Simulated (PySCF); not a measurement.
# CH5AlO2 (SMILES C[Al](O)O): levels of theory compared

Aim: a comparison of 6 runs (HF/STO-3G, HF/3-21G, HF/6-31G*, B3LYP/6-31G*, wB97X/6-311+G**, BLYP/def2-SVPD) of CH5AlO2. Input form: a Python script.

Program for the calculation: PySCF 2.14.0.

## (1) Starting point

CH5AlO2 has 9 atoms, charge 0, and is taken as a singlet. SMILES: `C[Al](O)O`. Geometry: relaxed at PBE0-D4/def2-TZVP. This is one conformer, not always the lowest.

Bond lengths: C1–Al2 1.933 Å, Al2–O3 1.698 Å, Al2–O4 1.698 Å, C1–H5 1.093 Å, C1–H6 1.092 Å, C1–H7 1.094 Å, O3–H8 0.954 Å, O4–H9 0.955 Å. Some angles: C1–Al2–O3 118.6°, C1–Al2–O4 119.1°, O3–Al2–O4 122.3°, Al2–C1–H5 111.1°, Al2–C1–H6 111.7°, Al2–C1–H7 110.8°, Al2–O3–H8 125.6°, Al2–O4–H9 125.4°, H5–C1–H6 108.4°, H5–C1–H7 106.8°.

## (2) Energy and gradient at HF/STO-3G (run 1)

run.py

```python
import pyscf.grad
from pyscf import gto, scf

mol = gto.Mole()
mol.atom = '''
C     -0.025110     1.109820    -1.034090
Al    -0.001290    -0.302910     0.285630
O      0.957740    -1.672870    -0.006720
O     -0.933740    -0.131550     1.694140
H     -0.226970     0.712350    -2.032300
H     -0.780650     1.863510    -0.803740
H      0.945840     1.611200    -1.084700
H      1.048330    -2.422320     0.577320
H     -0.984140    -0.767250     2.404460
'''
mol.max_memory = 1860
mol.charge = 0
mol.verbose = 4
mol.basis = 'sto-3g'
mol.build()

calc0 = scf.RHF(mol)
calc0.conv_tol = 1e-10
calc0.kernel()
if not calc0.converged:
    calc0 = calc0.newton().run(calc0.mo_coeff, calc0.mo_occ)

e_tot = calc0.e_tot
print(f'total energy: {e_tot:.8f} hartree')
grad = calc0.Gradients().kernel()
dip = calc0.dip_moment()
pop, q = calc0.mulliken_pop()
```

On the command line:

```sh
$ OMP_NUM_THREADS=1 python run.py
```

The log of the run:

```text
PySCF version 2.14.0

[... 61 lines left out ...]
converged SCF energy = -427.091676239586
total energy: -427.09167624 hartree
[... 11 lines left out ...]
Dipole moment(X, Y, Z, Debye):  0.02938, -1.18575,  1.11536
 ** Mulliken pop  **
pop of  0 C 1s            1.99222
pop of  0 C 2s            1.24707
pop of  0 C 2px           0.98540
pop of  0 C 2py           1.10308
pop of  0 C 2pz           1.08940
pop of  1 Al 1s           1.99943
pop of  1 Al 2s           1.98123
pop of  1 Al 3s           0.83129
pop of  1 Al 2px          1.93580
pop of  1 Al 2py          1.94066
pop of  1 Al 2pz          1.94033
pop of  1 Al 3px          0.33162
pop of  1 Al 3py          0.46217
pop of  1 Al 3pz          0.44999
pop of  2 O 1s            1.99758
pop of  2 O 2s            1.81093
pop of  2 O 2px           1.79401
pop of  2 O 2py           1.30939
pop of  2 O 2pz           1.63947
pop of  3 O 1s            1.99758
pop of  3 O 2s            1.81148
pop of  3 O 2px           1.80234
pop of  3 O 2py           1.60178
pop of  3 O 2pz           1.33759
pop of  4 H 1s            0.96683
pop of  5 H 1s            0.96398
pop of  6 H 1s            0.96825
pop of  7 H 1s            0.85449
pop of  8 H 1s            0.85462
 ** Mulliken atomic charges  **
charge of    0C =     -0.41717
charge of    1Al =      1.12747
charge of    2O =     -0.55138
charge of    3O =     -0.55077
charge of    4H =      0.03317
charge of    5H =      0.03602
charge of    6H =      0.03175
charge of    7H =      0.14551
charge of    8H =      0.14538
```

Run time: 1.5 s. Hardware: 1 thread of Arm Neoverse V1, shared host; peak memory 0.12 GiB.

## (3) Energy and forces at HF/3-21G (run 2)

mol.xyz

```xyz
9
CH5AlO2
C     -0.025110     1.109820    -1.034090
Al    -0.001290    -0.302910     0.285630
O      0.957740    -1.672870    -0.006720
O     -0.933740    -0.131550     1.694140
H     -0.226970     0.712350    -2.032300
H     -0.780650     1.863510    -0.803740
H      0.945840     1.611200    -1.084700
H      1.048330    -2.422320     0.577320
H     -0.984140    -0.767250     2.404460
```

job.py

```python
import pyscf.grad
from pyscf import gto

mol = gto.Mole()
mol.atom = 'mol.xyz'
mol.charge = 0
mol.max_memory = 1860
mol.verbose = 3
mol.basis = '3-21g'
mol.build()

mf = mol.RHF()
mf.conv_tol = 1e-10
mf.kernel()
if not mf.converged:
    mf = mf.newton().run(mf.mo_coeff, mf.mo_occ)

e_tot = mf.e_tot
print(f'total energy: {e_tot:.8f} hartree')
grad = mf.Gradients().kernel()
dip = mf.dip_moment()
pop, q = mf.mulliken_pop()
```

On the command line:

```sh
$ OMP_NUM_THREADS=1 python job.py
```

The log of the run:

```text
converged SCF energy = -430.173008513281
total energy: -430.17300851 hartree
--------------- RHF gradients ---------------
         x                y                z
0 C    -0.0004089124    -0.0093775779     0.0091798484
1 Al     0.0006021796    -0.0081225286     0.0075622770
2 O     0.0087568394    -0.0030558855    -0.0120101015
3 O    -0.0089740315     0.0115758453     0.0037572192
4 H    -0.0003655342    -0.0023002051    -0.0033469362
5 H    -0.0031246459     0.0026331178     0.0016620002
6 H     0.0037446454     0.0010264994     0.0002257733
7 H    -0.0075015844     0.0098353302     0.0031164363
8 H     0.0072710439    -0.0022145956    -0.0101465166
----------------------------------------------
Dipole moment(X, Y, Z, Debye):  0.07816, -1.86362,  1.73316
 ** Mulliken pop  **
pop of  0 C 1s            1.98760
pop of  0 C 2s            0.33542
pop of  0 C 3s            1.20379
pop of  0 C 2px           0.52058
pop of  0 C 2py           0.53781
pop of  0 C 2pz           0.53613
pop of  0 C 3px           0.59861
pop of  0 C 3py           0.70973
pop of  0 C 3pz           0.69854
pop of  1 Al 1s           1.99868
pop of  1 Al 2s           1.97934
pop of  1 Al 3s           0.49267
pop of  1 Al 4s           0.09018
pop of  1 Al 2px          1.95848
pop of  1 Al 2py          1.96063
pop of  1 Al 2pz          1.96055
pop of  1 Al 3px          0.19587
pop of  1 Al 3py          0.31048
pop of  1 Al 3pz          0.29872
pop of  1 Al 4px          0.10317
pop of  1 Al 4py          0.08789
pop of  1 Al 4pz          0.08783
pop of  2 O 1s            1.98499
pop of  2 O 2s            0.40327
pop of  2 O 3s            1.47499
pop of  2 O 2px           0.76188
pop of  2 O 2py           0.63719
pop of  2 O 2pz           0.71056
pop of  2 O 3px           1.07187
pop of  2 O 3py           0.86474
pop of  2 O 3pz           0.99520
pop of  3 O 1s            1.98500
pop of  3 O 2s            0.40340
pop of  3 O 3s            1.47525
pop of  3 O 2px           0.76372
pop of  3 O 2py           0.69954
pop of  3 O 2pz           0.64605
pop of  3 O 3px           1.07585
pop of  3 O 3py           0.97722
pop of  3 O 3pz           0.87849
pop of  4 H 1s            0.45367
pop of  4 H 2s            0.32449
pop of  5 H 1s            0.45425
pop of  5 H 2s            0.31948
pop of  6 H 1s            0.45342
pop of  6 H 2s            0.32703
pop of  7 H 1s            0.42566
pop of  7 H 2s            0.17715
pop of  8 H 1s            0.42577
pop of  8 H 2s            0.17715
 ** Mulliken atomic charges  **
charge of    0C =     -1.12822
charge of    1Al =      1.47551
charge of    2O =     -0.90471
charge of    3O =     -0.90452
charge of    4H =      0.22184
charge of    5H =      0.22627
charge of    6H =      0.21955
charge of    7H =      0.39719
charge of    8H =      0.39708
```

Run time: 1.6 s. Hardware: 1 thread of Arm Neoverse V1, shared host; peak memory 0.12 GiB.

## (4) Energy and forces at HF/6-31G(d) (spherical functions) (run 3)

input.py

```python
# C[Al](O)O
import pyscf.grad
from pyscf import gto

system = gto.M(
    atom='''
C     -0.047451     2.097256    -1.954147
Al    -0.002438    -0.572417     0.539762
O      1.809866    -3.161266    -0.012699
O     -1.764513    -0.248593     3.201461
H     -0.428911     1.346146    -3.840490
H     -1.475215     3.521524    -1.518848
H      1.787379     3.044727    -2.049786
H      1.981057    -4.577521     1.090977
H     -1.859755    -1.449892     4.543771
''',
    unit='bohr',
    basis='6-31g*',
    max_memory=1860,
    spin=0,
    verbose=3,
)

myscf = system.RHF()
myscf.conv_tol = 1e-10
myscf.kernel()
if not myscf.converged:
    myscf = myscf.newton().run(myscf.mo_coeff, myscf.mo_occ)

energy = myscf.e_tot
print('E = %.10f Eh' % energy)
grad = myscf.Gradients().kernel()
myscf.analyze()
```

On the command line:

```sh
$ OMP_NUM_THREADS=1 python input.py
```

The log of the run:

```text
converged SCF energy = -432.512396727383
E = -432.5123967274 Eh
--------------- RHF gradients ---------------
         x                y                z
0 C    -0.0001453784    -0.0062387263     0.0060593197
1 Al     0.0001294314     0.0005082808    -0.0005653919
2 O    -0.0011452465     0.0117339428    -0.0096547188
3 O     0.0004216910     0.0105136665    -0.0111019968
4 H    -0.0005209008    -0.0024060978    -0.0032919630
5 H    -0.0031028724     0.0022969297     0.0018508254
6 H     0.0038454039     0.0011176123     0.0003093243
7 H     0.0004920157    -0.0089271616     0.0079747641
8 H     0.0000258562    -0.0085984464     0.0084198370
----------------------------------------------
**** MO energy ****
MO #1   energy= -58.4464407053291  occ= 2
MO #2   energy= -20.5329127181676  occ= 2
MO #3   energy= -20.5327712784314  occ= 2
MO #4   energy= -11.184258496696   occ= 2
MO #5   energy= -4.87376725660027  occ= 2
MO #6   energy= -3.18964850372558  occ= 2
MO #7   energy= -3.1882217412648   occ= 2
MO #8   energy= -3.18599290190379  occ= 2
MO #9   energy= -1.30043233577393  occ= 2
MO #10  energy= -1.29010615535317  occ= 2
MO #11  energy= -0.913526394146805 occ= 2
MO #12  energy= -0.684791328539445 occ= 2
MO #13  energy= -0.663357142022299 occ= 2
MO #14  energy= -0.538695543231882 occ= 2
MO #15  energy= -0.535927416969024 occ= 2
MO #16  energy= -0.533771759610272 occ= 2
MO #17  energy= -0.497735201024084 occ= 2
MO #18  energy= -0.486053023898582 occ= 2
MO #19  energy= -0.480068880815985 occ= 2
MO #20  energy= -0.42867175373271  occ= 2
MO #21  energy= 0.112287121023303  occ= 0
MO #22  energy= 0.120574512438687  occ= 0
MO #23  energy= 0.175477689097015  occ= 0
MO #24  energy= 0.188081306823479  occ= 0
MO #25  energy= 0.284871914810132  occ= 0
MO #26  energy= 0.29344138974139   occ= 0
MO #27  energy= 0.302077318890628  occ= 0
MO #28  energy= 0.326244080132455  occ= 0
MO #29  energy= 0.367429045411812  occ= 0
MO #30  energy= 0.387345776698131  occ= 0
MO #31  energy= 0.419269554480884  occ= 0
MO #32  energy= 0.531505618323841  occ= 0
MO #33  energy= 0.535239182750263  occ= 0
MO #34  energy= 0.676505841550232  occ= 0
MO #35  energy= 0.71046312755951   occ= 0
MO #36  energy= 0.759638120829079  occ= 0
MO #37  energy= 0.878561454076929  occ= 0
MO #38  energy= 0.906707035838103  occ= 0
MO #39  energy= 0.949247270507687  occ= 0
MO #40  energy= 1.06746528915477   occ= 0
MO #41  energy= 1.10407616072328   occ= 0
MO #42  energy= 1.17491875387417   occ= 0
MO #43  energy= 1.18453094800235   occ= 0
MO #44  energy= 1.19946511474261   occ= 0
MO #45  energy= 1.22877971217036   occ= 0
MO #46  energy= 1.23617423858944   occ= 0
MO #47  energy= 1.30227008159397   occ= 0
MO #48  energy= 1.31101551316118   occ= 0
MO #49  energy= 1.32853161495891   occ= 0
MO #50  energy= 1.39756854385638   occ= 0
MO #51  energy= 1.4438191349159    occ= 0
MO #52  energy= 1.55679508200435   occ= 0
MO #53  energy= 1.56562741343827   occ= 0
MO #54  energy= 1.74480185374134   occ= 0
MO #55  energy= 1.80574816754749   occ= 0
MO #56  energy= 2.02174095156328   occ= 0
MO #57  energy= 2.03821734569277   occ= 0
MO #58  energy= 2.07160615674539   occ= 0
MO #59  energy= 2.07796972672282   occ= 0
MO #60  energy= 2.17129138514581   occ= 0
MO #61  energy= 2.25512886965011   occ= 0
MO #62  energy= 2.2760966042469    occ= 0
MO #63  energy= 2.290920586333     occ= 0
MO #64  energy= 2.52127895112492   occ= 0
MO #65  energy= 2.60891898707694   occ= 0
MO #66  energy= 2.61912402063363   occ= 0
MO #67  energy= 2.71581997092537   occ= 0
MO #68  energy= 2.73598077841217   occ= 0
MO #69  energy= 2.9552874080725    occ= 0
MO #70  energy= 2.96126026855062   occ= 0
 ** Mulliken atomic charges  **
charge of    0C =     -0.60063
charge of    1Al =      1.24611
charge of    2O =     -0.80808
charge of    3O =     -0.80761
charge of    4H =      0.10467
charge of    5H =      0.10572
charge of    6H =      0.10400
charge of    7H =      0.32795
charge of    8H =      0.32786
Dipole moment(X, Y, Z, Debye):  0.06111, -1.56172,  1.45498
```

It took 5.4 s on 1 thread of Arm Neoverse V1, shared host; peak memory 0.14 GiB.

Runs 4 to 5 aren't shown in full; the table further down has their settings and results.

## (5) Energy and forces at BLYP/def2-SVPD (run 6)

job.py

```python
import pyscf.grad
from pyscf import gto, dft

mol = gto.M(
    atom='''
C     -0.025110     1.109820    -1.034090
Al    -0.001290    -0.302910     0.285630
O      0.957740    -1.672870    -0.006720
O     -0.933740    -0.131550     1.694140
H     -0.226970     0.712350    -2.032300
H     -0.780650     1.863510    -0.803740
H      0.945840     1.611200    -1.084700
H      1.048330    -2.422320     0.577320
H     -0.984140    -0.767250     2.404460
''',
    verbose=4,
    charge=0,
    basis='def2-svpd',
    max_memory=1860,
    spin=0,
)

myscf = dft.RKS(mol, xc='blyp')
myscf.grids.level = 5
myscf.conv_tol = 1e-10
myscf.kernel()
if not myscf.converged:
    myscf = myscf.newton().run(myscf.mo_coeff, myscf.mo_occ)

e_final = myscf.e_tot
print('E(%s) = %.9f' % ('BLYP', e_final))
grad = myscf.Gradients().kernel()
dip = myscf.dip_moment()
pop, q = myscf.mulliken_pop()
```

On the command line:

```sh
$ OMP_NUM_THREADS=1 python job.py
```

The log of the run:

```text
PySCF version 2.14.0

[... 83 lines left out ...]
converged SCF energy = -433.862907268242
[... 13 lines left out ...]
Dipole moment(X, Y, Z, Debye):  0.04115, -1.07620,  1.00698
[... 101 lines left out ...]
pop of  5 H 2px           0.00935
pop of  5 H 2py           0.00962
pop of  5 H 2pz           0.00681
pop of  5 H 3px           0.03552
pop of  5 H 3py           0.04432
pop of  5 H 3pz           0.02398
pop of  6 H 1s            0.75190
pop of  6 H 2s            0.33339
pop of  6 H 2px           0.01173
pop of  6 H 2py           0.00790
pop of  6 H 2pz           0.00648
pop of  6 H 3px           0.04589
pop of  6 H 3py           0.04446
pop of  6 H 3pz           0.02447
pop of  7 H 1s            0.72672
pop of  7 H 2s            0.09944
pop of  7 H 2px           0.01680
pop of  7 H 2py           0.02550
pop of  7 H 2pz           0.02328
pop of  7 H 3px           0.02958
pop of  7 H 3py           0.00615
pop of  7 H 3pz           0.01253
pop of  8 H 1s            0.72604
pop of  8 H 2s            0.09566
pop of  8 H 2px           0.01678
pop of  8 H 2py           0.02430
pop of  8 H 2pz           0.02452
pop of  8 H 3px           0.02925
pop of  8 H 3py           0.00967
pop of  8 H 3pz           0.01081
 ** Mulliken atomic charges  **
charge of    0C =      0.49176
charge of    1Al =      1.41895
charge of    2O =     -0.70031
charge of    3O =     -0.65170
charge of    4H =     -0.21761
charge of    5H =     -0.23786
charge of    6H =     -0.22620
charge of    7H =      0.06001
charge of    8H =      0.06297
```

Wall time 54 s (1 thread of Arm Neoverse V1, shared host); peak memory 1.4 GiB.

## (6) The series

```csv
run,level,integration grid,energy (Eh),dipole moment (D),HOMO energy (eV),LUMO energy (eV),wall time
1,HF/STO-3G,–,-427.091676,1.63,-8.39,10.29,1.5 s
2,HF/3-21G,–,-430.173009,2.55,-11.60,3.52,1.6 s
3,HF/6-31G* (spherical functions),–,-432.512397,2.14,-11.66,3.06,5.4 s
4,B3LYP/6-31G* (spherical functions),5,-434.096639,1.93,-8.11,-0.07,23 s
5,wB97X/6-311+G**,5,-434.129422,1.83,-11.16,0.95,81 s
6,BLYP/def2-SVPD,5,-433.862907,1.47,-7.24,-1.28,54 s
```

## (7) Summary of results

| quantity | value |
| --- | --- |
| run 6: total energy | -433.86291 Eh |
| run 6: dipole moment | 1.47 D |
| run 6: HOMO energy | -7.24 eV |
| run 6: LUMO energy | -1.28 eV |
| run 6: HOMO–LUMO gap | 5.96 eV |
| run 6: largest force on an atom | 0.840 eV/Å |

What this shows: The dipole moment (its size) runs from 1.47 D (BLYP/def2-SVPD) to 2.55 D (HF/3-21G). The two ends differ in method and basis. The HOMO–LUMO gap runs from 5.96 eV (BLYP/def2-SVPD) to 18.67 eV (HF/STO-3G). Totals of different functionals can't be ranked against each other. In run 1 the basis is minimal, so the values are rough. All runs together took 2.8 min, the longest 81 s.
